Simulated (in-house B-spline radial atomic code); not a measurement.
# Lv⁹⁶⁺: excited configurations

Wanted: excitation energies of Lv⁹⁶⁺ as differences of total energies (ΔSCF).

The numbers are computed with in-house B-spline radial atomic code version 1 (Dirac-Hartree-Fock, average of configuration, Fermi nucleus, basis-set limit), except any that are marked as measured or tabulated.

## Step 1: What is computed

```
element       : livermorium (Z = 116)
charge        : +96
electrons     : 20
configuration : [Ar] 3d2
Hamiltonian   : Dirac-Coulomb
nucleus       : Fermi, rms radius 6.123 fm
```

The outer shells:

[Ar] 3d2
```
[Ar] core
3d [↑ ][↑ ][  ][  ][  ]
```

The boxes draw the filling by Hund's rule, which heavy ions in jj coupling don't follow; these runs average over all states of the configuration.

The configuration is taken from the isoelectronic series, and need not be the lowest at this charge.

Settings of the run:

```ini
Z = 116
electrons = 20.0
configuration = [Ar] 3d2
hamiltonian = dirac
method = hf
spin_polarised = False
nucleus = fermi
rms_radius = 6.122588435307758
mass_number = 293
atomic_mass = 293.204583
speed_of_light = 137.035999084
```

From the earlier run of the reference: total energy -39284.199322 hartree. Levels, eight at most:

```csv
orbital,occupation,energy (eV),<r> (bohr)
2s1/2,2,-53512.1,0.03726
2p1/2,2,-52549.5,0.02852
2p3/2,4,-39059.5,0.04235
3s1/2,2,-20466.5,0.09631
3p1/2,2,-20039.2,0.08828
3p3/2,4,-16420.7,0.1101
3d3/2,0.8,-15915.3,0.09286
3d5/2,1.2,-15297.9,0.09865
```

## Step 2: [Ne] 3s2 3p5 3d2 7f1

Settings: those of step 1 with these lines changed.

```diff
@@ -2,3 +2,3 @@
 electrons = 20.0
-configuration = [Ar] 3d2
+configuration = [Ne] 3s2 3p5 3d2 7f1
 hamiltonian = dirac
```

Main fields of the result record, rounded:

```text
{
  "status": "converged",
  "scf [iteration, energy, orbital gradient]": [
    [1, -38663.67875, 26.5],
    [2, -38734.4502521, 0.837],
    [3, -38734.5497179, 0.402],
    [4, -38734.5724579, 0.193],
    [5, -38734.5791836, 0.00833],
    [6, -38734.5791967, 1.3e-05],
    [7, -38734.5791967, 1.99e-07]
  ],
  "energy [hartree]": {"total": -38734.5791967, "kinetic": 62889.3296814, "nuclear": -104382.253098, "coulomb": 3098.91034244, "exact_exchange": -340.566122986},
  "breit [hartree]": {"gaunt": 82.88887, "retardation": -7.198854, "frequency_dependence": -2.690592},
  "qed [hartree]": {"uehling": -40.07948, "wichmann_kroll": 2.572713},
  "recoil [hartree]": 0.03979399,
  "orbitals [hartree, bohr; first row names the columns]": [
    ["name", "occ", "eps", "<r>"],
    ["1s1/2", 2.0, -8162.3224, 0.0091478],
    ["2s1/2", 2.0, -1975.8834, 0.03724],
    ["2p1/2", 2.0, -1940.9043, 0.028517],
    ["2p3/2", 4.0, -1444.3385, 0.042347],
    ["3s1/2", 2.0, -758.18045, 0.096085],
    ["3p1/2", 1.6667, -743.27086, 0.088021],
    ["3p3/2", 3.3333, -609.60646, 0.10967],
    ["3d3/2", 0.8, -591.41839, 0.092501],
    ["3d5/2", 1.2, -568.56039, 0.098251],
    ["7f5/2", 0.42857, -98.480265, 0.67492],
    ["7f7/2", 0.57143, -97.791193, 0.68036]
  ],
  "sum_r [bohr^k]": {"-1": 901.1269, "1": 1.893584, "2": 0.6398528},
  "energy_minus_base [hartree]": 549.620126
}
```

Wall time 0.57 s (1 thread, shared host).

energy_minus_base is the energy less that of the reference run.

## Step 3: [Ar] 3d1 5g1

Settings: those of step 2 with these lines changed.

```diff
@@ -2,3 +2,3 @@
 electrons = 20.0
-configuration = [Ne] 3s2 3p5 3d2 7f1
+configuration = [Ar] 3d1 5g1
 hamiltonian = dirac
```

Results of the run:

```text
{
  "status": "converged",
  "scf [iteration, energy, orbital gradient]": [
    [1, -38834.3914577, 22.7],
    [2, -38902.775931, 0.554],
    [3, -38902.8514504, 0.268],
    [4, -38902.8688848, 0.129],
    [5, -38902.8741128, 0.0047],
    [6, -38902.8741208, 1.49e-05],
    [7, -38902.8741208, 3.01e-07]
  ],
  "energy [hartree]": {"total": -38902.8741208, "kinetic": 63260.0194963, "nuclear": -104958.954976, "coulomb": 3145.70996727, "exact_exchange": -349.648608492},
  "breit [hartree]": {"gaunt": 83.84511, "retardation": -7.285081, "frequency_dependence": -2.768408},
  "qed [hartree]": {"uehling": -40.17578, "wichmann_kroll": 2.580489},
  "recoil [hartree]": 0.03976793,
  "orbitals [hartree, bohr; first row names the columns]": [
    ["name", "occ", "eps", "<r>"],
    ["1s1/2", 2.0, -8158.4504, 0.0091491],
    ["2s1/2", 2.0, -1973.9934, 0.037249],
    ["2p1/2", 2.0, -1938.773, 0.028508],
    ["2p3/2", 4.0, -1442.6448, 0.042317],
    ["3s1/2", 2.0, -756.95682, 0.09607],
    ["3p1/2", 2.0, -741.49708, 0.088027],
    ["3p3/2", 4.0, -607.66528, 0.10971],
    ["3d3/2", 0.4, -590.1154, 0.092458],
    ["3d5/2", 0.6, -567.19825, 0.098213],
    ["5g7/2", 0.44444, -190.40595, 0.27743],
    ["5g9/2", 0.55556, -189.43382, 0.27987]
  ],
  "sum_r [bohr^k]": {"-1": 906.1008, "1": 1.500806, "2": 0.206155},
  "energy_minus_base [hartree]": 381.325202
}
```

Run time: 0.54 s. Hardware: 1 thread, shared host.

## Step 4: Run with [Ne] 3s2 3p5 3d2 4p1

Settings: those of step 3 with these lines changed.

```diff
@@ -2,3 +2,3 @@
 electrons = 20.0
-configuration = [Ar] 3d1 5g1
+configuration = [Ne] 3s2 3p5 3d2 4p1
 hamiltonian = dirac
```

Results of the run:

```text
{
  "status": "converged",
  "scf [iteration, energy, orbital gradient]": [
    [1, -38911.9663893, 26.9],
    [2, -38981.6001427, 0.888],
    [3, -38981.7219985, 0.424],
    [4, -38981.7495569, 0.202],
    [5, -38981.757588, 0.00976],
    [6, -38981.7576076, 1.22e-05],
    [7, -38981.7576076, 7.14e-08]
  ],
  "energy [hartree]": {"total": -38981.7576076, "kinetic": 63226.8631434, "nuclear": -105044.171914, "coulomb": 3177.81747006, "exact_exchange": -342.266306621},
  "breit [hartree]": {"gaunt": 83.52604, "retardation": -7.298498, "frequency_dependence": -2.724557},
  "qed [hartree]": {"uehling": -40.1119, "wichmann_kroll": 2.57541},
  "recoil [hartree]": 0.03974978,
  "orbitals [hartree, bohr; first row names the columns]": [
    ["name", "occ", "eps", "<r>"],
    ["1s1/2", 2.0, -8157.0032, 0.0091483],
    ["2s1/2", 2.0, -1971.4504, 0.037249],
    ["2p1/2", 2.0, -1936.3078, 0.028524],
    ["2p3/2", 4.0, -1440.0529, 0.04236],
    ["3s1/2", 2.0, -754.64726, 0.096145],
    ["3p1/2", 1.6667, -739.68227, 0.088073],
    ["3p3/2", 3.3333, -606.23946, 0.10977],
    ["3d3/2", 0.8, -587.82968, 0.092605],
    ["3d5/2", 1.2, -565.03405, 0.098358],
    ["4p1/2", 0.33333, -379.16904, 0.18047],
    ["4p3/2", 0.66667, -328.32205, 0.21054]
  ],
  "sum_r [bohr^k]": {"-1": 906.8338, "1": 1.416906, "2": 0.1658118},
  "energy_minus_base [hartree]": 302.441715
}
```

Run time: 0.42 s. Hardware: 1 thread, shared host.

## Step 5: [Ne] 3s2 3p5 3d2 5p1

Settings: those of step 4 with these lines changed.

```diff
@@ -2,3 +2,3 @@
 electrons = 20.0
-configuration = [Ne] 3s2 3p5 3d2 4p1
+configuration = [Ne] 3s2 3p5 3d2 5p1
 hamiltonian = dirac
```

Results of the run:

```text
{
  "status": "converged",
  "scf [iteration, energy, orbital gradient]": [
    [1, -38780.3843243, 26.7],
    [2, -38850.6042752, 0.861],
    [3, -38850.7144587, 0.412],
    [4, -38850.7395205, 0.197],
    [5, -38850.7468799, 0.00902],
    [6, -38850.7468959, 1.19e-05],
    [7, -38850.7468959, 1.21e-07]
  ],
  "energy [hartree]": {"total": -38850.7468959, "kinetic": 63050.0167277, "nuclear": -104695.938152, "coulomb": 3136.35215781, "exact_exchange": -341.177629405},
  "breit [hartree]": {"gaunt": 83.1883, "retardation": -7.246765, "frequency_dependence": -2.707809},
  "qed [hartree]": {"uehling": -40.09551, "wichmann_kroll": 2.57404},
  "recoil [hartree]": 0.03977772,
  "orbitals [hartree, bohr; first row names the columns]": [
    ["name", "occ", "eps", "<r>"],
    ["1s1/2", 2.0, -8159.8088, 0.009148],
    ["2s1/2", 2.0, -1973.7963, 0.037244],
    ["2p1/2", 2.0, -1938.7359, 0.02852],
    ["2p3/2", 4.0, -1442.32, 0.042353],
    ["3s1/2", 2.0, -756.47323, 0.096107],
    ["3p1/2", 1.6667, -741.53858, 0.08804],
    ["3p3/2", 3.3333, -607.95789, 0.10971],
    ["3d3/2", 0.8, -589.69178, 0.092538],
    ["3d5/2", 1.2, -566.85938, 0.098289],
    ["5p1/2", 0.33333, -230.76141, 0.3037],
    ["5p3/2", 0.66667, -206.00224, 0.34177]
  ],
  "sum_r [bohr^k]": {"-1": 903.8314, "1": 1.544924, "2": 0.2423586},
  "energy_minus_base [hartree]": 433.452427
}
```

It took 0.43 s on 1 thread, shared host.

## Step 6: Run with [Ne] 3s2 3p5 3d2 4f1

Settings: those of step 5 with these lines changed.

```diff
@@ -2,3 +2,3 @@
 electrons = 20.0
-configuration = [Ne] 3s2 3p5 3d2 5p1
+configuration = [Ne] 3s2 3p5 3d2 4f1
 hamiltonian = dirac
```

Results of the run:

```text
{
  "status": "converged",
  "scf [iteration, energy, orbital gradient]": [
    [1, -38867.7219288, 26.5],
    [2, -38938.0684076, 0.835],
    [3, -38938.1732439, 0.4],
    [4, -38938.1971202, 0.192],
    [5, -38938.2041468, 0.00843],
    [6, -38938.2041615, 1.77e-05],
    [7, -38938.2041615, 8.07e-08]
  ],
  "energy [hartree]": {"total": -38938.2041615, "kinetic": 63095.5453369, "nuclear": -104869.862093, "coulomb": 3177.69703645, "exact_exchange": -341.584442188},
  "breit [hartree]": {"gaunt": 82.95317, "retardation": -7.214137, "frequency_dependence": -2.688211},
  "qed [hartree]": {"uehling": -40.07709, "wichmann_kroll": 2.572562},
  "recoil [hartree]": 0.04009233,
  "orbitals [hartree, bohr; first row names the columns]": [
    ["name", "occ", "eps", "<r>"],
    ["1s1/2", 2.0, -8158.0993, 0.0091478],
    ["2s1/2", 2.0, -1971.6394, 0.03724],
    ["2p1/2", 2.0, -1936.6643, 0.028517],
    ["2p3/2", 4.0, -1440.0984, 0.042349],
    ["3s1/2", 2.0, -754.18835, 0.096139],
    ["3p1/2", 1.6667, -739.23477, 0.088072],
    ["3p3/2", 3.3333, -605.76923, 0.10979],
    ["3d3/2", 0.8, -587.44475, 0.092596],
    ["3d5/2", 1.2, -564.62814, 0.098362],
    ["4f5/2", 0.42857, -303.73375, 0.17549],
    ["4f7/2", 0.57143, -300.2047, 0.17899]
  ],
  "sum_r [bohr^k]": {"-1": 905.3303, "1": 1.393825, "2": 0.1548507},
  "energy_minus_base [hartree]": 345.995161
}
```

Run time: 0.55 s. Hardware: 1 thread, shared host.

Radial density 4πr²n(r) and radial functions P(r) = rR(r):

```csv
r (bohr),4πr²n,3p3/2,3d5/2,4f7/2
0.000829,77.58,0.0213,0.0001,0.0000
0.00117,105.9,0.0390,0.0003,0.0000
0.00166,139.5,0.0715,0.0008,0.0000
0.00236,174.7,0.1296,0.0021,0.0000
0.00334,203.7,0.2293,0.0054,0.0000
0.00474,217.4,0.3973,0.0140,0.0001
0.00672,208.9,0.6626,0.0356,0.0005
0.00952,185.0,1.0463,0.0876,0.0019
0.0135,172.0,1.5268,0.2069,0.0068
0.0191,191.9,1.9621,0.4582,0.0228
0.0271,215.9,2.0334,0.9399,0.0725
0.0384,181.1,1.2817,1.7122,0.2104
0.0545,116.8,-0.4927,2.6584,0.5454
0.0772,109.9,-2.5336,3.2832,1.1925
0.109,96.65,-3.2911,2.9626,2.0648
0.155,36.72,-2.1695,1.7005,2.6109
0.220,6.670,-0.6741,0.5171,2.0748
0.312,0.7374,-0.0786,0.0640,0.8547
0.442,0.01834,-0.0024,0.0022,0.1391
0.626,3.388e-05,0.0000,0.0000,0.0061
```

On the record's full grid the radial density has clear maxima near r = 0.0047, 0.027, 0.092 bohr.

## Step 7: All configurations in order

| net move | configuration | energy above the reference (eV) | largest <r> (bohr) |
| --- | --- | --- | --- |
| 3p → 4p | [Ne] 3s2 3p5 3d2 4p1 | 8229.86 | 0.211 |
| 3p → 4f | [Ne] 3s2 3p5 3d2 4f1 | 9415.01 | 0.179 |
| 3d → 5g | [Ar] 3d1 5g1 | 10376.4 | 0.280 |
| 3p → 5p | [Ne] 3s2 3p5 3d2 5p1 | 11794.8 | 0.342 |
| 3p → 7f | [Ne] 3s2 3p5 3d2 7f1 | 14955.9 | 0.680 |

Quantum defects of the promoted electron, δ = n − ζ/√(−2ε) with ζ = 97 and ε its orbital energy in hartree:

| promotion | δ |
| --- | --- |
| 3p → 4p | 0.309 |
| 3p → 4f | 0.051 |
| 3d → 5g | 0.022 |
| 3p → 5p | 0.314 |
| 3p → 7f | 0.074 |

**Reading.** At the bottom stands 3p → 4p (8229.86 eV), at the top 3p → 7f (14955.9 eV). Of those tabulated, the defect is largest for 5p (0.31) and least for 5g (0.02); at this charge much of the defect is relativistic. Two partly filled shells share a symmetry and can mix in the average, which may lower the energy, for: 3p → 4p; 3p → 5p. These are averages over configurations, without correlation, not spectroscopic levels.
